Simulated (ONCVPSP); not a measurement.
**Rhenium: generating and testing an ONCV potential**

Task: generate the file, and judge it by its errors in other configurations, its logarithmic derivatives, its ghosts and its cutoff.

Method: ONCVPSP 4.0.1.1 (patched build), PBEsol, scalar-relativistic.

## 1. The design

Typed settings, in words:

- element: rhenium (Re, Z = 75)
- type: optimised norm-conserving Vanderbilt (ONCV)
- frozen core: [Kr] 4d10
- valence charge: 29
- reference configuration: 4f14 5s2 5p6 5d5 6s2
- partial waves: 5s+6s: rc 1.90 bohr, ncon 3, nbas 6, qcut 7.6 1/bohr, 2 projectors; 5p: rc 2.00 bohr, ncon 4, nbas 8, qcut 7.6 1/bohr, 2 projectors, debl 3.4 Ha; 5d: rc 2.35 bohr, ncon 4, nbas 8, qcut 5.6 1/bohr, 3 projectors, debl 0.4 Ha; 4f: rc 0.95 bohr, ncon 4, nbas 9, qcut 17.2 1/bohr, 3 projectors, debl 2.1 Ha
- local potential: polynomial inside 0.95 bohr (lpopt 5, dvloc0 2 Ha)
- core correction: Teter function, fcfact 5.25, rcfact 1.05

An earlier all-electron run gives the scale for the radii.

All-electron outer shells of the reference configuration (PBEsol, scalar-relativistic, ld1.x):

```csv
shell,level (eV),outermost node (bohr),outermost maximum (bohr)
4d,-255.17,0.21,0.44
5s,-85.29,0.52,0.93
5p,-47.03,0.56,1.06
4f,-42.34,–,0.41
6s,-5.98,1.24,2.57
5d,-5.40,0.62,1.43
6p,-1.29,1.48,3.61
```

## 2. Generating the potential

Re.dat

```
# ATOM AND REFERENCE CONFIGURATION
# atsym  z   nc   nv     iexc    psfile
  Re 75.00    9    5  -116133      upf
#
#   n    l    f
    1    0    2.00
    2    0    2.00
    2    1    6.00
    3    0    2.00
    3    1    6.00
    3    2   10.00
    4    0    2.00
    4    1    6.00
    4    2   10.00
    4    3   14.00
    5    0    2.00
    5    1    6.00
    5    2    5.00
    6    0    2.00
#
# PSEUDOPOTENTIAL AND OPTIMIZATION
# lmax
    3
#
#   l,   rc,      ep,       ncon, nbas, qcut
    0    1.90    0.00    3    6    7.60
    1    2.00    0.00    4    8    7.60
    2    2.35    0.00    4    8    5.60
    3    0.95    0.00    4    9   17.20
#
# LOCAL POTENTIAL
# lloc, lpopt,  rc(5),   dvloc0
    4    5    0.95    2.00
#
# VANDERBILT-KLEINMAN-BYLANDER PROJECTORs
# l, nproj, debl
    0    2    0.80
    1    2    3.40
    2    3    0.40
    3    3    2.10
#
# MODEL CORE CHARGE
# icmod, fcfact, rcfact
    3    5.25    1.05
#
# LOG DERIVATIVE ANALYSIS
# epsh1, epsh2, depsh
   -5.00    5.00    0.04
#
# OUTPUT GRID
# rlmax, drl
    6.00    0.01
#
# TEST CONFIGURATIONS
# ncnf
    4
# nvcnf
#   n    l    f
    5
    4    3   14.00
    5    0    2.00
    5    1    6.00
    5    2    5.00
    6    0    1.00
#
    5
    4    3   14.00
    5    0    2.00
    5    1    6.00
    5    2    5.00
    6    0    0.00
#
    5
    4    3   14.00
    5    0    2.00
    5    1    6.00
    5    2    4.00
    6    0    0.00
#
    5
    4    3   14.00
    5    0    2.00
    5    1    5.00
    5    2    5.00
    6    0    2.00
#
```

Run with:

```bash
$ oncvpsp.x < Re.dat > Re.out
```

What the program wrote to Re.out (without the consistency checks and plot data):

```text
ONCVPSP  (Optimized Norm-Conservinng Vanderbilt PSeudopotential)
scalar-relativistic version 4.0.1.1, modified

#   n    l    f        energy (Ha)
    1    0    2.00    -2.6327733E+03
    2    0    2.00    -4.5648140E+02
    2    1    6.00    -3.9837527E+02
    3    0    2.00    -1.0567574E+02
    3    1    6.00    -8.8545952E+01
    3    2   10.00    -6.9129494E+01
    4    0    2.00    -2.2040943E+01
    4    1    6.00    -1.6422504E+01
    4    2   10.00    -9.3772899E+00
    4    3   14.00    -1.5561637E+00
    5    0    2.00    -3.1344368E+00
    5    1    6.00    -1.7283883E+00
    5    2    5.00    -1.9840145E-01
    6    0    2.00    -2.1979029E-01

Reference configufation results
  iterations    30
  all-electron total energy (Ha)   -1.66873825D+04

Begin loop to  construct optimized pseudo wave functions
and semi-local pseudopoentials for all angular momenta

Calculating optimized projector #   1

 for l=   0

    Fraction of norm inside rc  0.982684
    Optimizing pswf for qcut=   7.59 a_B^-1,  ecut=  28.80 Ha
    Residual kinetic energy error=  1.52D-07 Ha

    Energy error per electron        Cutoff
         Ha          eV             Ha
         0.01000     0.27211       11.87
         0.00100     0.02721       16.96
         0.00010     0.00272       20.65
         0.00001     0.00027       23.46

Calculating optimized projector #   2

 for l=   0

    Fraction of norm inside rc  0.114408
    Optimizing pswf for qcut=   7.59 a_B^-1,  ecut=  28.80 Ha
    Residual kinetic energy error=  9.01D-08 Ha

    Energy error per electron        Cutoff
         Ha          eV             Ha
         0.01000     0.27211        8.57
         0.00100     0.02721       16.10
         0.00010     0.00272       20.46
         0.00001     0.00027       23.74

   Wellstate for l =  1  n =  7
     eigenvalue =   1.6716
     asymptotic potential =   2.1716
     half-point radius =  3.6162

Calculating optimized projector #   1

 for l=   1

    Fraction of norm inside rc  0.953979
    Optimizing pswf for qcut=   7.61 a_B^-1,  ecut=  28.95 Ha
    Residual kinetic energy error=  1.71D-08 Ha

    Energy error per electron        Cutoff
         Ha          eV             Ha
         0.01000     0.27211        9.80
         0.00100     0.02721       12.52
         0.00010     0.00272       14.61
         0.00001     0.00027       16.90

Calculating optimized projector #   2

 for l=   1

    Fraction of norm inside rc  0.174361
    Optimizing pswf for qcut=   7.61 a_B^-1,  ecut=  28.95 Ha
    Residual kinetic energy error=  6.76D-07 Ha

    Energy error per electron        Cutoff
         Ha          eV             Ha
         0.01000     0.27211        9.01
         0.00100     0.02721       11.93
         0.00010     0.00272       21.07
         0.00001     0.00027       25.09

   Wellstate for l =  2  n =  6
     eigenvalue =   0.2016
     asymptotic potential =   0.7016
     half-point radius =  8.6704

   Wellstate for l =  2  n =  7
     eigenvalue =   0.6016
     asymptotic potential =   1.1016
     half-point radius =  7.9932

Calculating optimized projector #   1

 for l=   2

    Fraction of norm inside rc  0.750489
    Optimizing pswf for qcut=   5.61 a_B^-1,  ecut=  15.71 Ha
    Residual kinetic energy error=  2.60D-05 Ha

    Energy error per electron        Cutoff
         Ha          eV             Ha
         0.01000     0.27211        9.99
         0.00100     0.02721       12.53
         0.00010     0.00272       14.46
         0.00001     0.00027       24.95

Calculating optimized projector #   2

 for l=   2

    Fraction of norm inside rc  0.080027
    Optimizing pswf for qcut=   5.61 a_B^-1,  ecut=  15.71 Ha
    Residual kinetic energy error=  7.23D-06 Ha

    Energy error per electron        Cutoff
         Ha          eV             Ha
         0.01000     0.27211        7.94
         0.00100     0.02721       11.03
         0.00010     0.00272       13.42
         0.00001     0.00027       15.79

Calculating optimized projector #   3

 for l=   2

    Fraction of norm inside rc  0.073988
    Optimizing pswf for qcut=   5.61 a_B^-1,  ecut=  15.71 Ha
    Residual kinetic energy error=  1.70D-05 Ha

    Energy error per electron        Cutoff
         Ha          eV             Ha
         0.01000     0.27211        8.60
         0.00100     0.02721       11.74
         0.00010     0.00272       14.10
         0.00001     0.00027       16.75

   Wellstate for l =  3  n =  5
     eigenvalue =   0.5438
     asymptotic potential =   1.0438
     half-point radius =  5.8472

   Wellstate for l =  3  n =  6
     eigenvalue =   2.6438
     asymptotic potential =   3.1438
     half-point radius =  3.1058

Calculating optimized projector #   1

 for l=   3

    Fraction of norm inside rc  0.898534
    Optimizing pswf for qcut=  17.22 a_B^-1,  ecut= 148.22 Ha
    Residual kinetic energy error=  1.30D-04 Ha

    Energy error per electron        Cutoff
         Ha          eV             Ha
         0.01000     0.27211      122.64
         0.00100     0.02721      136.16
         0.00010     0.00272      159.29
         0.00001     0.00027      393.89

Calculating optimized projector #   2

 for l=   3

    Fraction of norm inside rc  0.003812
    Optimizing pswf for qcut=  17.22 a_B^-1,  ecut= 148.22 Ha
    Residual kinetic energy error=  3.00D-06 Ha

    Energy error per electron        Cutoff
         Ha          eV             Ha
         0.01000     0.27211       80.22
         0.00100     0.02721      107.64
         0.00010     0.00272      126.71
         0.00001     0.00027      140.94

Calculating optimized projector #   3

 for l=   3

    Fraction of norm inside rc  0.034070
    Optimizing pswf for qcut=  17.22 a_B^-1,  ecut= 148.22 Ha
    Residual kinetic energy error=  8.54D-05 Ha

    Energy error per electron        Cutoff
         Ha          eV             Ha
         0.01000     0.27211      112.63
         0.00100     0.02721      132.45
         0.00010     0.00272      147.32
         0.00001     0.00027      203.61

Construct Vanderbilt / Kleinmman-Bylander projectors

B matrix Hermiticity error, ll=   0
   1   2    4.1697E-04

  Orthonormal projector coefficients  1.6252E+01  1.9423E+00

B matrix Hermiticity error, ll=   1
   1   2   -4.9951E-04

  Orthonormal projector coefficients  1.1587E+01  1.3353E+00

B matrix Hermiticity error, ll=   2
   1   2    2.4403E-05
   1   3   -5.2323E-05
   2   3    1.0914E-05

  Orthonormal projector coefficients  5.7626E+00 -2.7120E+00 -1.6322E+00

B matrix Hermiticity error, ll=   3
   1   2    1.8483E-04
   1   3   -1.0507E-03
   2   3    4.3708E-05

  Orthonormal projector coefficients -4.8564E+01 -2.6758E+01 -8.0669E+00

Model core correction analysis
  based on d2Exc/dn_idn_j

d2excae - all-electron derivatives

   -2.610248D-02   -1.142576D-02   -8.030475D-03   -2.865657D-03
   -8.720110D-04
   -1.142562D-02   -2.811678D-02   -2.456001D-02   -1.121933D-02
   -1.683437D-03
   -8.030395D-03   -2.456004D-02   -2.448967D-02   -1.464271D-02
   -2.666980D-03
   -2.865642D-03   -1.121939D-02   -1.464273D-02   -1.755340D-02
   -1.203430D-02
   -8.720094D-04   -1.683427D-03   -2.666860D-03   -1.203236D-02
   -2.372784D-02

d2excps - pseudofunction derivatives with no core correction

   -4.728356D-02   -2.104820D-02   -1.277947D-02   -2.926493D-03
   -1.631476D-03
   -2.104831D-02   -2.607049D-02   -2.335429D-02   -1.073322D-02
   -1.642115D-03
   -1.277948D-02   -2.335423D-02   -2.414785D-02   -1.465184D-02
   -2.646127D-03
   -2.926487D-03   -1.073323D-02   -1.465181D-02   -1.825987D-02
   -1.204501D-02
   -1.631493D-03   -1.642000D-03   -2.646006D-03   -1.204307D-02
   -2.372771D-02

rms 2nd derivative error    5.247025E-03

rmatch, rhocmatch    0.5454  124.2694

Teter function model core charge with specified parameters

d2excps - pseudofunction derivatives with core correction

   -3.907011D-02   -1.860917D-02   -1.208201D-02   -2.897800D-03
   -1.406179D-03
   -1.860917D-02   -2.498071D-02   -2.312390D-02   -1.072683D-02
   -1.543165D-03
   -1.208199D-02   -2.312387D-02   -2.408869D-02   -1.465078D-02
   -2.624684D-03
   -2.897793D-03   -1.072684D-02   -1.465076D-02   -1.826021D-02
   -1.204435D-02
   -1.406189D-03   -1.543147D-03   -2.624563D-03   -1.204242D-02
   -2.371874D-02

rms 2nd derivative error    3.577240E-03

Pseudoatom total energy -398.947417

Diagnostic tests using Vanderbilt-Kleinman-Bylander pseudopotentials
  1 or more projectors used as specified by nproj input data

   l    rcore       rmatch      e in        delta e   norm test  slope test

   0   1.9040057   1.9618155  -3.1344368   0.0000007   1.0001919   1.0001700
   0   1.9040057   1.9618155  -0.2197903   0.0000050   1.0000058   0.9999743

   1   2.0093245   2.0703319  -1.7283883   0.0000007   1.0001489   1.0001461
   1   2.0093245   2.0703319   1.6716117   0.0000301   1.0001973   1.0001973

   2   2.3615414   2.4332429  -0.1984014  -0.0000019   1.0000751   1.0000769
   2   2.3615414   2.4332429   0.2015985  -0.0000026   1.0001565   1.0001565
   2   2.3615414   2.4332429   0.6015985  -0.0000010   1.0001921   1.0001921

   3   0.9512671   0.9801497  -1.5561637  -0.0000208   1.0005792   1.0006047
   3   0.9512671   0.9801497   0.5438363   0.0000290   1.0008581   1.0008581
   3   0.9512671   0.9801497   2.6438363   0.0002580   1.0008511   1.0008511

 Testing for bound ghosts
   n   l    E NL Schr. Eq   E Basis Diag.   E Cutoff

   1   0       -3.134436       -3.134401     35.80
       0                       -0.524918     35.80  WARNING - GHOST(-)
   2   0       -0.219785       -0.199473     35.80

   2   1       -1.728388       -1.728386     75.50

   3   2       -0.198403       -0.197912     79.53

   4   3       -1.556184       -1.555692    675.89

 Testing for highly-localized positive-energy ghosts
       l    <radius>/rc     E Basis Diag.   E Cutoff

Test configuration 0

   n   l     f        eae           eps        diff
   1   0  2.0000-2632.77327382
   2   0  2.0000 -456.48140006
   2   1  6.0000 -398.37526985
   3   0  2.0000 -105.67574444
   3   1  6.0000  -88.54595182
   3   2 10.0000  -69.12949373
   4   0  2.0000  -22.04094330
   4   1  6.0000  -16.42250364
   4   2 10.0000   -9.37728986
   4   3 14.0000   -1.55616369   -1.55618446   -2.08D-05
   5   0  2.0000   -3.13443680   -3.13443612    6.83D-07
   5   1  6.0000   -1.72838830   -1.72838760    6.96D-07
   5   2  5.0000   -0.19840145   -0.19840336   -1.92D-06
   6   0  2.0000   -0.21979029   -0.21978533    4.96D-06

    Total energies and differences
      AE_ref= -1.66873825D+04  AE_tst= -1.66873825D+04  dif=  0.00D+00
      PS_ref= -3.98947417D+02  PS_tst= -3.98947417D+02  dif=  1.43D-10
      PSP excitation error= -1.43D-10

Test configuration 1

   n   l     f        eae           eps        diff
   1   0  2.0000-2633.06096164
   2   0  2.0000 -456.76697682
   2   1  6.0000 -398.66090924
   3   0  2.0000 -105.96163718
   3   1  6.0000  -88.83184712
   3   2 10.0000  -69.41522810
   4   0  2.0000  -22.32698206
   4   1  6.0000  -16.70850695
   4   2 10.0000   -9.66318021
   4   3 14.0000   -1.84202945   -1.84550414   -3.47D-03
   5   0  2.0000   -3.42070471   -3.42211006   -1.41D-03
   5   1  6.0000   -2.01558219   -2.01606345   -4.81D-04
   5   2  5.0000   -0.47732591   -0.47738487   -5.90D-05
   6   0  1.0000   -0.46779349   -0.46783933   -4.58D-05

    Total energies and differences
      AE_ref= -1.66873825D+04  AE_tst= -1.66870410D+04  dif=  3.42D-01
      PS_ref= -3.98947417D+02  PS_tst= -3.98605766D+02  dif=  3.42D-01
      PSP excitation error= -1.38D-04

Test configuration 2

   n   l     f        eae           eps        diff
   1   0  2.0000-2633.38886890
   2   0  2.0000 -457.09201670
   2   1  6.0000 -398.98604385
   3   0  2.0000 -106.28677666
   3   1  6.0000  -89.15699144
   3   2 10.0000  -69.74020279
   4   0  2.0000  -22.65221654
   4   1  6.0000  -17.03369353
   4   2 10.0000   -9.98821076
   4   3 14.0000   -2.16689265   -2.17451135   -7.62D-03
   5   0  2.0000   -3.74530293   -3.74847245   -3.17D-03
   5   1  6.0000   -2.34027928   -2.34141134   -1.13D-03
   5   2  5.0000   -0.78814568   -0.78830279   -1.57D-04

    Total energies and differences
      AE_ref= -1.66873825D+04  AE_tst= -1.66864403D+04  dif=  9.42D-01
      PS_ref= -3.98947417D+02  PS_tst= -3.98004817D+02  dif=  9.43D-01
      PSP excitation error= -4.40D-04

Test configuration 3

   n   l     f        eae           eps        diff
   1   0  2.0000-2633.88196057
   2   0  2.0000 -457.58693266
   2   1  6.0000 -399.48097389
   3   0  2.0000 -106.77896430
   3   1  6.0000  -89.64918747
   3   2 10.0000  -70.23290209
   4   0  2.0000  -23.14361721
   4   1  6.0000  -17.52513951
   4   2 10.0000  -10.47974135
   4   3 14.0000   -2.65739044   -2.65999528   -2.60D-03
   5   0  2.0000   -4.22898858   -4.23009129   -1.10D-03
   5   1  6.0000   -2.81395529   -2.81421714   -2.62D-04
   5   2  4.0000   -1.21597007   -1.21536037    6.10D-04

    Total energies and differences
      AE_ref= -1.66873825D+04  AE_tst= -1.66854423D+04  dif=  1.94D+00
      PS_ref= -3.98947417D+02  PS_tst= -3.97006762D+02  dif=  1.94D+00
      PSP excitation error= -4.57D-04

Test configuration 4

   n   l     f        eae           eps        diff
   1   0  2.0000-2633.30496573
   2   0  2.0000 -456.99477456
   2   1  6.0000 -398.89031828
   3   0  2.0000 -106.18085047
   3   1  6.0000  -89.05127200
   3   2 10.0000  -69.63470480
   4   0  2.0000  -22.54606565
   4   1  6.0000  -16.92786799
   4   2 10.0000   -9.88214947
   4   3 14.0000   -2.05631117   -2.07193602   -1.56D-02
   5   0  2.0000   -3.60626012   -3.61684908   -1.06D-02
   5   1  5.0000   -2.18095482   -2.18789657   -6.94D-03
   5   2  5.0000   -0.58590949   -0.58527421    6.35D-04
   6   0  2.0000   -0.51543072   -0.51589574   -4.65D-04

    Total energies and differences
      AE_ref= -1.66873825D+04  AE_tst= -1.66854365D+04  dif=  1.95D+00
      PS_ref= -3.98947417D+02  PS_tst= -3.96996042D+02  dif=  1.95D+00
      PSP excitation error= -5.45D-03
```

It took 11 s on 1 thread of Neoverse-N1, shared host.

All-electron and pseudo partial waves u(r) = r·R(r), from the program's wave files:

```tsv
r (bohr)	5p AE	5p PS	5s AE	5s PS
0.118	0.3137	0.0340	0.3339	0.1793
0.235	-0.0634	0.1296	-0.1082	0.3568
0.353	-0.5491	0.2741	-0.6395	0.5328
0.470	-0.3561	0.4444	-0.2698	0.6973
0.588	0.1200	0.6200	0.3625	0.8421
0.705	0.5594	0.7758	0.8472	0.9517
0.822	0.8591	0.8960	1.1034	1.0165
0.940	1.0174	0.9709	1.1730	1.0308
1.058	1.0623	0.9962	1.1195	0.9950
1.175	1.0318	0.9763	1.0022	0.9184
1.292	0.9570	0.9206	0.8600	0.8139
1.410	0.8591	0.8395	0.7152	0.6948
1.528	0.7538	0.7452	0.5820	0.5751
1.645	0.6511	0.6482	0.4669	0.4653
1.763	0.5547	0.5540	0.3693	0.3691
1.880	0.4687	0.4686	0.2900	0.2899
1.998	0.3925	0.3925	0.2255	0.2255
2.115	0.3273	0.3273	0.1748	0.1747
2.232	0.2717	0.2716	0.1348	0.1348
2.350	0.2242	0.2242	0.1033	0.1033
2.468	0.1845	0.1845	0.0789	0.0789
2.585	0.1517	0.1516	0.0603	0.0603
2.702	0.1244	0.1244	0.0459	0.0459
2.820	0.1017	0.1017	0.0348	0.0348
2.938	0.0830	0.0829	0.0264	0.0264
3.055	0.0677	0.0677	0.0200	0.0200
```

Densities times 4π (e/bohr³); a dash where the program caps the true core:

```tsv
r (bohr)	pseudo valence	true core	model core
0.118	6.309	–	570.1
0.353	116.4	378.4	186.8
0.588	99.15	86.72	14.43
0.822	25.78	9.238	0.023
1.058	12.29	0.8453	0.003481
1.292	6.488	0.08005	0.0005145
1.528	3.352	0.007685	6.159e-05
1.763	1.754	0.0007677	0
1.998	0.9821	7.922e-05	0
2.232	0.6037	8.475e-06	0
2.468	0.3943	8.63e-07	0
2.702	0.2678	1e-07	0
2.938	0.1846	0	0
```

## 3. Transferability, from the output's test configurations

Energies count from the reference configuration 4f14 5s2 5p6 5d5 6s2; the error is all-electron less pseudo.

```tsv
valence configuration	charge	ΔE all-electron (eV)	error AE − PS (meV)
4f14 5s2 5p6 5d5 6s1	+1	9.293	-3.8
4f14 5s2 5p6 5d5 6s0	+2	25.637	-12
4f14 5s2 5p6 5d4 6s0	+3	52.795	-12
4f14 5s2 5p5 5d5 6s2	+1	52.951	-148
```

## 4. Scattering by logarithmic derivatives

Taken from the files of the generation run. The phase is arctan(r·R′/R) of the radial function R, unwrapped, with energies in Ha. A pole is an energy at which the radial function vanishes at the test radius. The pseudo phase is shifted by a multiple of π to meet the all-electron one at the reference energy. Levels narrower than the energy grid can be missing from the poles. The last column is the largest difference on the grid between −0.5 and +0.5 Ha.

```tsv
channel	radius (bohr)	reference (Ha)	poles AE	poles PS	window around the reference with phases within 0.05 rad (Ha)	largest difference near zero (rad)
s	1.93	-0.22	-2.98, 3.98	-2.98, -0.53, 3.99	above -0.5	0.002
p	2.03	-1.73	-1.48, 4.56	-1.48, 4.47	the whole range	0.001
d	2.39	-0.20	0.21, 4.23	0.21, 4.19	the whole range	0.000
f	0.96	-1.56	-0.44	-0.44	the whole range	0.000
```

Phases (rad) along the scan:

```tsv
E (Ha)	s AE	s PS	f AE	f PS
-4.96	1.318	4.460	0.991	0.991
-4.48	1.280	4.422	0.908	0.908
-4.00	1.205	4.347	0.784	0.784
-3.52	0.854	3.995	0.579	0.579
-3.04	-1.517	1.625	0.220	0.220
-2.56	-1.743	1.398	-0.340	-0.340
-2.08	-1.835	1.306	-0.877	-0.877
-1.60	-1.922	1.219	-1.212	-1.212
-1.12	-2.042	1.099	-1.406	-1.406
-0.64	-2.252	0.888	-1.531	-1.531
-0.16	-2.707	-2.707	-1.620	-1.620
0.32	-3.515	-3.513	-1.691	-1.691
0.80	-4.091	-4.088	-1.751	-1.751
1.28	-4.350	-4.348	-1.807	-1.807
1.76	-4.482	-4.481	-1.862	-1.862
2.24	-4.562	-4.561	-1.919	-1.919
2.72	-4.617	-4.616	-1.982	-1.982
3.20	-4.659	-4.658	-2.053	-2.053
3.68	-4.693	-4.692	-2.139	-2.139
4.16	-4.724	-4.723	-2.244	-2.244
4.64	-4.753	-4.753	-2.377	-2.377
```

## 5. Plane-wave cutoff and ghosts

Read off the output, the cutoffs (Ha) at which the residual kinetic energy of the hardest occupied pseudo-wave falls to 1 and 0.1 mHa per electron: 136 Ha and 159 Ha.

The program's own ghost test: GHOST(-) flagged for s at -14.3 eV; no localised positive-energy state flagged.

Cutoff (Ha) at which the first wave of each channel reaches a given error (Ha per electron):

```tsv
error	s	p	d	f
1.0e-02	11.9	9.8	10.0	122.6
3.2e-03	14.7	11.2	11.3	130.3
1.0e-03	17.0	12.5	12.5	136.2
3.2e-04	18.8	13.5	13.5	142.4
1.0e-04	20.7	14.6	14.5	159.3
3.2e-05	22.1	15.7	16.2	306.9
1.0e-05	23.5	16.9	25.0	393.9
```

## 6. Results

```
                                                quantity                               value
  cutoffs for 1 and 0.1 mHa per electron, occupied waves                   136 Ha and 159 Ha
                                            bound ghosts                      s at -14.28 eV
                                          GHOST(+) flags                  none at low energy
                            largest test error (AE − PS)  -148 meV, for 4f14 5s2 5p5 5d5 6s2
largest phase difference near zero energy, channels read                           0.002 rad
 rms error of d²Exc/dn², without and with the model core                   5.25 and 3.58 mHa
```

What this shows: A bound ghost (s) makes it unfit for use: electrons can fall into a state that the atom doesn't have. The worst unpolarised test, 4f14 5s2 5p5 5d5 6s2, is off by 148 meV on 53.0 eV; by total energies transferability rates as fair for so large an energy. That test lies far up in energy; among those under 40 eV, nearer to bonding, the largest error is 12 meV. By its cutoff, 136 Ha for the looser tolerance, it is very hard. At the looser tolerance the 4f wave is the slowest; 5s needs 17 Ha. Near zero energy the phases of the channels with partial waves agree within 0.002 rad. The pseudo curves have a pole with no partner nearby in the atom's: s at -0.53 Ha.
